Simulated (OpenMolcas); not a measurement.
# [NiBr4]2− ([NiBr4]2-), step by step

We compute a series of 11 runs (ROHF/ANO-RCC-MB, CASSCF(8,5)/ANO-RCC-VDZ, CASPT2(8,5)/ANO-RCC-VDZ, PC-NEVPT2(8,5)/ANO-RCC-VDZ, MC-PDFT[trevPBE](8,5)/ANO-RCC-VDZ, SC-NEVPT2(8,5)/ANO-RCC-VDZ, CASPT2[IPEA 0](8,5)/ANO-RCC-VDZ) of Br4Ni. 

The calculation is run with OpenMolcas 26.06.

1 further run of the same task is left out (set aside as unsound or not needed).

**1. Starting point**

The species is [NiBr4]2− (5 atoms), meant as a triplet with charge -2. SMILES: `[Br][Ni-2]([Br])([Br])[Br]`. Geometry: a GFN2-xTB relaxation, a rough one for these elements and not checked as a minimum.

Bond lengths: Ni1–Br2 2.379 Å, Ni1–Br3 2.391 Å, Ni1–Br4 2.378 Å, Ni1–Br5 2.505 Å. Angles: Br2–Ni1–Br3 109.4°, Br2–Ni1–Br4 109.8°, Br2–Ni1–Br5 109.1°, Br3–Ni1–Br4 109.5°, Br3–Ni1–Br5 109.5°, Br4–Ni1–Br5 109.5°.

**2. A single-point energy at ROHF/ANO-RCC-MB (DKH2) (run 1)**

Contents of step1.input:

```
* Br4Ni Hartree-Fock

&GATEWAY
  XBAS
  Ni.ANO-RCC-MB
  Br.ANO-RCC-MB
  End of Basis
  ZMAT
  Ni1
  Br2 1 2.378593
  Br3 1 2.390825 2 109.38408
  Br4 1 2.378032 2 109.79041 3 -120.191
  Br5 1 2.505134 4 109.47791 2 119.77948
  End of ZMAT

&SEWARD
  Relativistic
  R02E00

&SCF
  UHF
  Charge
  -2
  Spin
  3
  PrOrbitals
  1 2

&RASSCF
  FileOrb
  $Project.UnaOrb
  Spin
  3
  Nactel
  2 0 0
  Inactive
  84
  Ras2
  2
  OutOrbitals
  Canonical
  OrbListing
  Nothing
```

Launch:

```bash
$ export MOLCAS_MEM=1860
$ pymolcas step1.input > step1.log
```

Standard output:

```text
--- Start Module: gateway ---
[...]
--- Stop Module: gateway /rc=_RC_ALL_IS_WELL_ ---
[...]
      Basis functions           90
[...]
--- Start Module: scf ---
[...]
       Convergence after  33 Iterations
[...]
::    Total SCF energy                             -11936.5074972963
[...]
      Total spin, S                                     1.0004346942
[...]
--- Stop Module: scf /rc=_RC_ALL_IS_WELL_ ---
[...]
--- Start Module: rasscf ---
[...]
      Number of active orbitals                  2
[...]
      Spin quantum number                      1.0
[...]
      Active orbitals                            2
[...]
      Number of CSFs                             1
[...]
      Number of root(s) required                 1
[...]
      Convergence after  5 iterations
[...]
      printout of CI-coefficients larger than  0.05 for root  1
      energy=  -11936.507220
      conf/sym  11     Coeff  Weight
             1  uu   1.00000 1.00000
      Natural orbitals and occupation numbers for root  1
      sym 1:   1.000000   1.000000
      ************************************************************************************************************************
      *                                                    Final results                                                     *
[...]
::    RASSCF root number  1 Total energy: -11936.50721967
[...]
      Total electronic charge=  170.000000
      Total            charge=   -2.000000
[...]
      Dipole Moment (debye):
      Origin of the operator (angstrom)=   -0.0099   -0.0252   -0.0087
                   X=  1.1684E-01               Y=  2.8618E-01               Z=  1.0816E-01           Total=  3.2749E-01
      Center of Charge (angstrom)
[...]
--- Stop Module: rasscf /rc=_RC_ALL_IS_WELL_ ---
[...]
```

It took 57 s on 1 thread of Arm Neoverse V2, shared host; peak memory 0.53 GiB.

**3. The excited states at CASSCF(8,5)/ANO-RCC-VDZ (DKH2, RICD fitting, 10 states averaged) (run 2)**

Contents of step2.input:

```
&gateway
 xbas
 Ni.ANO-RCC-MB
 Br.ANO-RCC-MB
 End of Basis
 zmat
 Ni1
 Br2 1 2.378593
 Br3 1 2.390825 2 109.38408
 Br4 1 2.378032 2 109.79041 3 -120.191
 Br5 1 2.505134 4 109.47791 2 119.77948
 End of ZMAT

&seward
 relativistic
 R02E00

&rasscf
 fileorb
 $CurrDir/step1.RasOrb
 alter
 3
 1 70 82
 1 71 83
 1 72 84
 spin
 3
 nactel
 8 0 0
 inactive
 81
 ras2
 5
 ciroot
 10 10 1
 orblisting
 Nothing
>>> COPY $Project.RunFile RUNFIL1
>>> COPY $Project.RasOrb INPORB

&gateway
 xbas
 Ni.ANO-RCC-VDZ
 Br.ANO-RCC-VDZ
 End of Basis
 zmat
 Ni1
 Br2 1 2.378593
 Br3 1 2.390825 2 109.38408
 Br4 1 2.378032 2 109.79041 3 -120.191
 Br5 1 2.505134 4 109.47791 2 119.77948
 End of ZMAT
 ricd

&seward
 relativistic
 R02E00
>>> COPY $Project.RunFile RUNFIL2

&expbas

&rasscf
 fileorb
 $Project.ExpOrb
 spin
 3
 nactel
 8 0 0
 inactive
 81
 ras2
 5
 ciroot
 10 10 1
 orblisting
 Nothing
 orbappear
 Compact
```

Launch:

```bash
$ export MOLCAS_MEM=1860
$ pymolcas step2.input > step2.log
```

Standard output:

```text
--- Start Module: gateway ---
[...]
      Basis functions           90
[...]
      Number of active orbitals                  5
[...]
      Spin quantum number                      1.0
[...]
      Active orbitals                            5
[...]
      Number of CSFs                            10
[...]
      Number of root(s) required                10
[...]
      Convergence after 13 iterations
[...]
      Natural orbitals and occupation numbers for root  1
      sym 1:   2.000000   1.992512   1.007488   1.007488   1.992512
      Natural orbitals and occupation numbers for root  2
      sym 1:   1.050708   1.949292   1.050708   1.949292   2.000000
      Natural orbitals and occupation numbers for root  3
      sym 1:   1.040825   1.040825   1.959175   1.959175   2.000000
[...]
::    RASSCF root number  1 Total energy: -11936.50712296
::    RASSCF root number  2 Total energy: -11936.50573196
[...]
      Basis functions          115
[...]
--- Start Module: expbas ---
[...]
      Convergence after 15 iterations
[...]
      Natural orbitals and occupation numbers for root  7
      sym 1:   2.000000   1.999955   1.999955   1.000045   1.000045
      Natural orbitals and occupation numbers for root  8
      sym 1:   2.000000   1.227714   1.227714   1.772286   1.772286
      Natural orbitals and occupation numbers for root  9
      sym 1:   1.202948   2.000000   1.797052   1.797052   1.202948
      Natural orbitals and occupation numbers for root 10
      sym 1:   1.202154   2.000000   1.797846   1.202154   1.797846
[...]
::    RASSCF root number  7 Total energy: -11936.59877583
::    RASSCF root number  8 Total energy: -11936.52604814
::    RASSCF root number  9 Total energy: -11936.52460255
::    RASSCF root number 10 Total energy: -11936.52440254
[...]
      Total electronic charge=  170.000000
      Total            charge=   -2.000000
[...]
```

Wall time 81 s (1 thread of Arm Neoverse V2, shared host); peak memory 0.53 GiB.

The roots found:

```csv
excited state,energy (eV)
1,0.033
2,0.035
3,0.208
4,0.228
5,0.232
6,0.463
7,2.442
8,2.482
9,2.487
```

**4. A calculation of the kind “magnetism” at CASSCF(8,5)/ANO-RCC-VDZ (DKH2, RICD fitting, multiplet size 3, 10 states averaged, second multiplicity 1, second roots 5) (run 3)**

Contents of step3.input:

```
&GATEWAY
  XBAS
  Ni.ANO-RCC-VDZ
  Br.ANO-RCC-VDZ
  End of Basis
  ZMAT
  Ni1
  Br2 1 2.378593
  Br3 1 2.390825 2 109.38408
  Br4 1 2.378032 2 109.79041 3 -120.191
  Br5 1 2.505134 4 109.47791 2 119.77948
  End of ZMAT
  RICD
  AMFI
  AngMom=0.0 0.0 0.0

&SEWARD
  Relativistic=R02E00

&RASSCF
  FileOrb=$CurrDir/step2.RasOrb
  Spin=3
  Nactel=8 0 0
  Inactive=81
  Ras2=5
  CIRoot=10 10 1
  OrbListing=Nothing
  OrbAppear=Compact
>>> COPY $Project.JobIph JOB001

&RASSCF
  FileOrb=$CurrDir/step2.RasOrb
  Spin=1
  Nactel=8 0 0
  Inactive=81
  Ras2=5
  CIRoot=5 5 1
  OrbListing=Nothing
  OrbAppear=Compact
>>> COPY $Project.JobIph JOB002

&RASSI
  NrOfJobIphs=2 all
  SpinOrbit
  MEES
  EPRG=1.0
  Properties=3
  'ANGMOM' 1
  'ANGMOM' 2
  'ANGMOM' 3

&SINGLE_ANISO
  MLTP=1
  3
  TINT=0 300 7
```

Launch:

```bash
$ export MOLCAS_MEM=1860
$ pymolcas step3.input > step3.log
```

Standard output:

```text
--- Start Module: gateway ---
[...]
      Basis functions          115
[...]
      Number of active orbitals                  5
[...]
      Spin quantum number                      1.0
[...]
      Active orbitals                            5
[...]
      Number of CSFs                            10
[...]
      Number of root(s) required                10
[...]
      Convergence after  4 iterations
[...]
      Natural orbitals and occupation numbers for root  1
      sym 1:   2.000000   1.008259   1.008259   1.991741   1.991741
      Natural orbitals and occupation numbers for root  2
      sym 1:   1.054506   1.945494   1.054506   1.945494   2.000000
      Natural orbitals and occupation numbers for root  3
      sym 1:   1.955445   1.044555   1.044555   1.955445   2.000000
[...]
::    RASSCF root number  1 Total energy: -11936.61579846
::    RASSCF root number  2 Total energy: -11936.61457770
[...]
      Convergence after  9 iterations
[...]
      Natural orbitals and occupation numbers for root  2
      sym 1:   1.608286   1.304652   1.987285   1.761483   1.338294
      Natural orbitals and occupation numbers for root  3
      sym 1:   1.331027   1.431377   1.877195   1.912281   1.448120
      Natural orbitals and occupation numbers for root  4
      sym 1:   1.620198   1.106251   1.688934   1.695197   1.889419
      Natural orbitals and occupation numbers for root  5
      sym 1:   1.211124   1.980108   1.686457   1.684580   1.437731
[...]
      Total electronic charge=  170.000000
      Total            charge=   -2.000000
[...]
--- Start Module: rassi ---
[...]
::    SO-RASSI State   32     Total energy:  -11936.52362807818099
::    SO-RASSI State   33     Total energy:  -11936.52346630976717
::    SO-RASSI State   34     Total energy:  -11936.52305667402470
::    SO-RASSI State   35     Total energy:  -11936.52199252333776
[...]
```

It took 35 s on 1 thread of Arm Neoverse V2, shared host; peak memory 0.26 GiB.

Runs 4 to 10 aren't shown in full; the table further down has their settings and results.

**5. The excited states at CASPT2[IPEA 0](8,5)/ANO-RCC-VDZ (DKH2, RICD fitting, ipea shift 0 Eh, pt2 variant RMS, 10 states averaged, sigma1 shift 0.2) (run 11)**

Contents of step11.input:

```
&GATEWAY
  XBAS
  Ni.ANO-RCC-VDZ
  Br.ANO-RCC-VDZ
  End of Basis
  ZMAT
  Ni1
  Br2 1 2.378593
  Br3 1 2.390825 2 109.38408
  Br4 1 2.378032 2 109.79041 3 -120.191
  Br5 1 2.505134 4 109.47791 2 119.77948
  End of ZMAT
  RICD

&SEWARD
  Relativistic = R02E00

&RASSCF
  FileOrb = $CurrDir/step2.RasOrb
  Spin = 3
  Nactel = 8 0 0
  Inactive = 81
  Ras2 = 5
  CIRoot = 10 10 1
  LevShft = 0.1
  OrbListing = Nothing
  OrbAppear = Compact

&CASPT2
  RMultistate = all
  IPEA = 0
  Sig1 = 0.2
```

Launch:

```bash
$ export MOLCAS_MEM=1860
$ pymolcas step11.input > step11.log
```

Standard output:

```text
--- Start Module: gateway ---

                                              &GATEWAY

                       available to each process: 1.9 GB of memory, 1 thread

++    Symmetry information:
      ---------------------

                    Character Table for C1

                             E
                    a        1  x, y, xy, Rz, z, xz, Ry, yz, Rx, I
--

++    Basis set information:
      ----------------------

      Basis set label: NI.ANO-RCC...5S4P2D.

[... 205 lines left out ...]
      No convergence after200 iterations
[... 59 lines left out ...]
      conf/sym  11111     Coeff  Weight
[... 62 lines left out ...]
      Natural orbitals and occupation numbers for root  7
[... 71 lines left out ...]
      Dipole Moment (debye):
[... 1583 lines left out ...]
      Natural orbitals for root   1 are written to the RASORB.1 file
[... 18 lines left out ...]
      Spin density orbitals for root  10 are written to the SPDORB.10 file
[... 1 line left out ...]
--- Stop Module: rasscf /rc=_RC_NOT_CONVERGED_ ---
           step11.rasscf.molden.6 step11.rasscf.molden.7 step11.rasscf.molden.8 step11.rasscf.molden.9 step11.rasscf.molden.10 step11.LoProp.molden step11.RasOrb step11.RasOrb.1
           step11.RasOrb.2 step11.RasOrb.3 step11.RasOrb.4 step11.RasOrb.5 step11.RasOrb.6 step11.RasOrb.7 step11.RasOrb.8 step11.RasOrb.9 step11.RasOrb.10 step11.rasscf.h5
           step11.SpdOrb.1 step11.SpdOrb.2 step11.SpdOrb.3 step11.SpdOrb.4 step11.SpdOrb.5 step11.SpdOrb.6 step11.SpdOrb.7 step11.SpdOrb.8 step11.SpdOrb.9 step11.SpdOrb.10 xmldump
--- Module rasscf spent 2 minutes 21 seconds ---

.#######################.
.# Convergence problem #.
.#######################.

    Timing: Wall=152.95 User=147.16 System=4.98
```

It took 2.6 min on 1 thread of Arm Neoverse V2, shared host; peak memory 0.26 GiB.

The iterations ended before the threshold was met.

**6. All runs side by side**

```csv
run,level,integral approximation,task,partner,energy (Eh),wall time
1,ROHF/ANO-RCC-MB (DKH2),none,energy,base,-11936.507220,57 s
2,"CASSCF(8,5)/ANO-RCC-VDZ (DKH2, RICD fitting, 10 states averaged)",RICD,excited,base,-11936.615798,81 s
3,"CASSCF(8,5)/ANO-RCC-VDZ (DKH2, RICD fitting, multiplet size 3, 10 states averaged, second multiplicity 1, second roots 5)",RICD,magnetism,base,-11936.615798,35 s
4,"CASPT2(8,5)/ANO-RCC-VDZ (DKH2, RICD fitting, ipea shift 0.25 Eh, multiplet size 3, pt2 variant SS, 10 states averaged)",RICD,magnetism,base,-11936.935199,77 s
5,"PC-NEVPT2(8,5)/ANO-RCC-VDZ (DKH2, RICD fitting, pt2 variant QD-PC-NEVPT2, 10 states averaged)",RICD,excited,base,-11936.905786,48 s
6,"MC-PDFT[trevPBE](8,5)/ANO-RCC-VDZ (DKH2, RICD fitting, 10 states averaged)",RICD,excited,base,-11944.582066,40 s
7,"CASPT2(8,5)/ANO-RCC-VDZ (DKH2, RICD fitting, ipea shift 0.25 Eh, pt2 variant SS)",RICD,energy,other spin,-11936.869623,46 s
8,"SC-NEVPT2(8,5)/ANO-RCC-VDZ (DKH2, RICD fitting, pt2 variant SC-NEVPT2)",RICD,energy,other spin,-11936.839972,45 s
9,"CASPT2(8,5)/ANO-RCC-VDZ (DKH2, RICD fitting, ipea shift 0.25 Eh, pt2 variant SS)",RICD,energy,base,-11936.933590,94 s
10,"SC-NEVPT2(8,5)/ANO-RCC-VDZ (DKH2, RICD fitting, pt2 variant SC-NEVPT2)",RICD,energy,base,-11936.903674,95 s
11,"CASPT2[IPEA 0](8,5)/ANO-RCC-VDZ (DKH2, RICD fitting, ipea shift 0 Eh, pt2 variant RMS, 10 states averaged, sigma1 shift 0.2)",RICD,excited,base,not converged,2.6 min
```

**7. Results**

| quantity | value |
| --- | --- |
| run 10, SC-NEVPT2(8,5)/ANO-RCC-VDZ: total energy | -11936.90367 Eh |
| vertical energy of the singlet above the triplet, CASPT2(8,5)/ANO-RCC-VDZ | 1.741 eV |
| vertical energy of the singlet above the triplet, SC-NEVPT2(8,5)/ANO-RCC-VDZ | 1.733 eV |

**Reading.** At CASPT2(8,5)/ANO-RCC-VDZ: at this shape the singlet lies 1.74 eV (40 kcal/mol) above the triplet. At SC-NEVPT2(8,5)/ANO-RCC-VDZ: at this shape the singlet lies 1.73 eV (167 kJ/mol) above the triplet. In run 1 the basis is minimal, so the values are rough. All runs together took 13 min, the longest 2.6 min. 1 of the 11 runs did not end normally.

A small anion of this charge may not be bound in the gas phase; the finite basis can hold electrons that would leave.
